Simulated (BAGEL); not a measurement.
# Si2H5SF (SMILES F[SiH2]S[SiH3]): RI-MP2/6-31G(d) (density fitting with qzvpp-jkfit, spherical functions)

What is the energy change on altering one bond length of Si2H5SF at RI-MP2/6-31G* (density fitting with qzvpp-jkfit, spherical functions)? 

The results are computed with BAGEL 1.2.2.

3 further runs of the same task are left out: 1 that didn't finish, 2 set aside as unsound or not needed. Runs told in other sessions of the task aren't counted.

### Step 1. The system as given

Si2H5SF: 9 atoms, total charge 0, spin state singlet. SMILES: `F[SiH2]S[SiH3]`. The shape is that of a PBE0-D4/def2-TZVP optimisation. This is one conformer, not always the lowest.

Bond lengths: F1–Si2 1.594 Å, Si2–S3 2.123 Å, S3–Si4 2.141 Å, Si2–H5 1.481 Å, Si2–H6 1.481 Å, Si4–H7 1.485 Å, Si4–H8 1.485 Å, Si4–H9 1.481 Å. Some angles: F1–Si2–S3 106.6°, Si2–S3–Si4 97.4°, F1–Si2–H5 108.3°, F1–Si2–H6 108.3°, S3–Si2–H5 111.3°, S3–Si2–H6 111.3°, S3–Si4–H7 110.9°, S3–Si4–H8 110.9°, S3–Si4–H9 105.5°, H5–Si2–H6 110.9°.

### Step 2. A single-point energy at RI-MP2/6-31G(d) (density fitting with qzvpp-jkfit, spherical functions)

mp2.json

```json
{ "bagel": [

{
  "title": "molecule",
  "basis": "6-31gs.json",
  "df_basis": "qzvpp-jkfit",
  "angstrom": "true",
  "geometry": [
    { "atom": "F", "xyz": [      -1.923200,       2.383400,       0.314600 ] },
    { "atom": "Si", "xyz": [      -0.638900,       1.443100,       0.227100 ] },
    { "atom": "S", "xyz": [      -1.346200,      -0.510100,      -0.209900 ] },
    { "atom": "Si", "xyz": [       0.556000,      -1.492900,      -0.229500 ] },
    { "atom": "H", "xyz": [       0.237200,       1.952600,      -0.853000 ] },
    { "atom": "H", "xyz": [       0.057400,       1.482200,       1.533800 ] },
    { "atom": "H", "xyz": [       1.232200,      -1.364200,       1.086200 ] },
    { "atom": "H", "xyz": [       1.437100,      -0.921900,      -1.279500 ] },
    { "atom": "H", "xyz": [       0.262700,      -2.914700,      -0.521000 ] }
  ]
},

{ "title": "hf" },

{ "title": "mp2", "ncore": 16 }

]}
```

The basis set 6-31G* is read from a file made from the Basis Set Exchange's data (not shown).

The run is started by

```sh
$ BAGEL_NUM_THREADS=1 BAGEL mp2.json > mp2.out
```

The log of the run:

```text
* using 1 threads per process

  ===============================================================
  ===============================================================

  *** Geometry ***

  { "atom" : "F", "xyz" : [     -3.634321,      4.503973,      0.594508 ] },
  { "atom" : "Si", "xyz" : [     -1.207346,      2.727064,      0.429157 ] },
  { "atom" : "S", "xyz" : [     -2.543949,     -0.963949,     -0.396654 ] },
  { "atom" : "Si", "xyz" : [      1.050688,     -2.821172,     -0.433692 ] },
  { "atom" : "H", "xyz" : [      0.448243,      3.689879,     -1.611936 ] },
  { "atom" : "H", "xyz" : [      0.108470,      2.800952,      2.898462 ] },
  { "atom" : "H", "xyz" : [      2.328521,     -2.577964,      2.052621 ] },
  { "atom" : "H", "xyz" : [      2.715725,     -1.742139,     -2.417905 ] },
  { "atom" : "H", "xyz" : [      0.496431,     -5.507985,     -0.984547 ] },

  Number of auxiliary basis functions:      551

  Since a DF basis is specified, we compute 2- and 3-index integrals:
    o Being stored without compression. Storage requirement is 0.027 GB

  Number of basis functions:       78
  Number of electrons      :       58

    * METHOD: MOLECULE                             0.33

  *** RHF ***

  === Nuclear Repulsion ===
   282.7759411714

      * DIIS with orbital gradients will be used.

  === RHF iteration (6-31gs.json) ===
      0      -1077.63831932          0.01640481           0.10
      1      -1077.74658121          0.00997832           0.09
      2      -1077.79192918          0.00129023           0.09
      3      -1077.79331083          0.00027414           0.09
      4      -1077.79337487          0.00006346           0.09
      5      -1077.79338016          0.00001407           0.09
      6      -1077.79338047          0.00000442           0.09
      7      -1077.79338050          0.00000109           0.09
      8      -1077.79338050          0.00000036           0.09
      9      -1077.79338050          0.00000011           0.09
     10      -1077.79338050          0.00000002           0.09
     11      -1077.79338050          0.00000001           0.09
    * SCF iteration converged.

    * Permanent dipole moment:
           (   -1.062936,     0.224820,    -0.043979) a.u.

    * METHOD: HF                                   1.29

  *** RHF ***

  === Nuclear Repulsion ===
   282.7759411714

      * DIIS with orbital gradients will be used.

  === RHF iteration (6-31gs.json) ===
      0      -1077.79338050          0.00000000           0.09
    * SCF iteration converged.

    * Permanent dipole moment:
           (   -1.062936,     0.224820,    -0.043979) a.u.

  === DF-MP2 calculation ===

    * freezing 16 orbitals
    * 3-index integral transformation done
    * assembly done

      MP2 correlation energy:   -0.4445619325      0.03

      MP2 total energy:       -1078.2379424339

    * METHOD: MP2                                  0.23

  ===============================================================
```

It took 2 s on 1 thread of Arm Neoverse V1, shared host; peak memory 0.13 GiB.

### Step 3. The distorted shape at the same level

mp2.json

```json
{ "bagel": [

{
  "title": "molecule",
  "basis": "6-31gs.json",
  "df_basis": "qzvpp-jkfit",
  "angstrom": "true",
  "geometry": [
    { "atom": "F", "xyz": [      -2.464165,       2.280439,      -0.737970 ] },
    { "atom": "Si", "xyz": [      -1.179865,       1.340139,      -0.825470 ] },
    { "atom": "S", "xyz": [      -1.887165,      -0.613061,      -1.262470 ] },
    { "atom": "Si", "xyz": [       0.015035,      -1.595861,      -1.282070 ] },
    { "atom": "H", "xyz": [      -0.303765,       1.849639,      -1.905570 ] },
    { "atom": "H", "xyz": [      -0.483565,       1.379239,       0.481230 ] },
    { "atom": "H", "xyz": [       1.232200,      -1.364200,       1.086200 ] },
    { "atom": "H", "xyz": [       0.896135,      -1.024861,      -2.332070 ] },
    { "atom": "H", "xyz": [      -0.278265,      -3.017661,      -1.573570 ] }
  ]
},

{
  "title": "hf"
},

{
  "title": "mp2",
  "ncore": 16
}

]}
```

The basis set 6-31G* is read from a file made from the Basis Set Exchange's data (not shown).

The run is started by

```sh
$ BAGEL_NUM_THREADS=1 BAGEL mp2.json > mp2.out
```

The log of the run:

```text
* using 1 threads per process

  ===============================================================
  ===============================================================

  *** Geometry ***

  { "atom" : "F", "xyz" : [     -4.656597,      4.309405,     -1.394561 ] },
  { "atom" : "Si", "xyz" : [     -2.229622,      2.532496,     -1.559912 ] },
  { "atom" : "S", "xyz" : [     -3.566225,     -1.158517,     -2.385723 ] },
  { "atom" : "Si", "xyz" : [      0.028412,     -3.015740,     -2.422761 ] },
  { "atom" : "H", "xyz" : [     -0.574033,      3.495311,     -3.601005 ] },
  { "atom" : "H", "xyz" : [     -0.913805,      2.606384,      0.909393 ] },
  { "atom" : "H", "xyz" : [      2.328521,     -2.577964,      2.052621 ] },
  { "atom" : "H", "xyz" : [      1.693450,     -1.936707,     -4.406974 ] },
  { "atom" : "H", "xyz" : [     -0.525845,     -5.702553,     -2.973616 ] },

  Number of auxiliary basis functions:      551

  Since a DF basis is specified, we compute 2- and 3-index integrals:
    o Being stored without compression. Storage requirement is 0.027 GB

  Number of basis functions:       78
  Number of electrons      :       58

    * METHOD: MOLECULE                             0.32

  *** RHF ***

  === Nuclear Repulsion ===
   279.3001720570

      * DIIS with orbital gradients will be used.

  === RHF iteration (6-31gs.json) ===
      0      -1077.48148608          0.01681219           0.09
      1      -1077.60182543          0.01029398           0.09
      2      -1077.65168720          0.00125891           0.08
      3      -1077.65310827          0.00033082           0.09
      4      -1077.65320822          0.00007954           0.09
      5      -1077.65321758          0.00002403           0.09
      6      -1077.65321859          0.00000766           0.09
      7      -1077.65321869          0.00000160           0.09
      8      -1077.65321870          0.00000043           0.09
      9      -1077.65321870          0.00000014           0.09
     10      -1077.65321870          0.00000006           0.09
     11      -1077.65321870          0.00000002           0.09
     12      -1077.65321870          0.00000001           0.09
    * SCF iteration converged.

    * Permanent dipole moment:
           (   -0.551344,     0.153136,     0.674111) a.u.

    * METHOD: HF                                   1.35

  *** RHF ***

  === Nuclear Repulsion ===
   279.3001720570

      * DIIS with orbital gradients will be used.

  === RHF iteration (6-31gs.json) ===
      0      -1077.65321870          0.00000000           0.09
    * SCF iteration converged.

    * Permanent dipole moment:
           (   -0.551344,     0.153136,     0.674110) a.u.

  === DF-MP2 calculation ===

    * freezing 16 orbitals
    * 3-index integral transformation done
    * assembly done

      MP2 correlation energy:   -0.4614081525      0.04

      MP2 total energy:       -1078.1146268526

    * METHOD: MP2                                  0.23

  ===============================================================
```

Run time: 2 s. Hardware: 1 thread of Arm Neoverse V1, shared host; peak memory 0.13 GiB.

### Step 4. Outcome

Level: RI-MP2/6-31G* (density fitting with qzvpp-jkfit, spherical functions), 16 core orbitals frozen.

| quantity | value |
| --- | --- |
| first shape: total energy | -1078.23794 Eh |
| first shape: correlation energy (16 core orbitals frozen) | -444.6 mEh |
| distorted shape: total energy | -1078.11463 Eh |
| distorted shape: correlation energy (16 core orbitals frozen) | -461.4 mEh |
| energy change with the Si4–H7 bond stretched from 1.485 to 2.673 Å | 3.356 eV |

In words: One bond (distorted shape) is far stretched, which a spin-restricted single reference describes badly; perturbation theory on it can break down and give far too much correlation. With the Si4–H7 bond stretched from 1.485 to 2.673 Å the energy rises by 3.36 eV (324 kJ/mol). The first shape isn't relaxed at this level, so the change isn't measured from a minimum. A restricted reference can't describe the breaking bond well at this length.
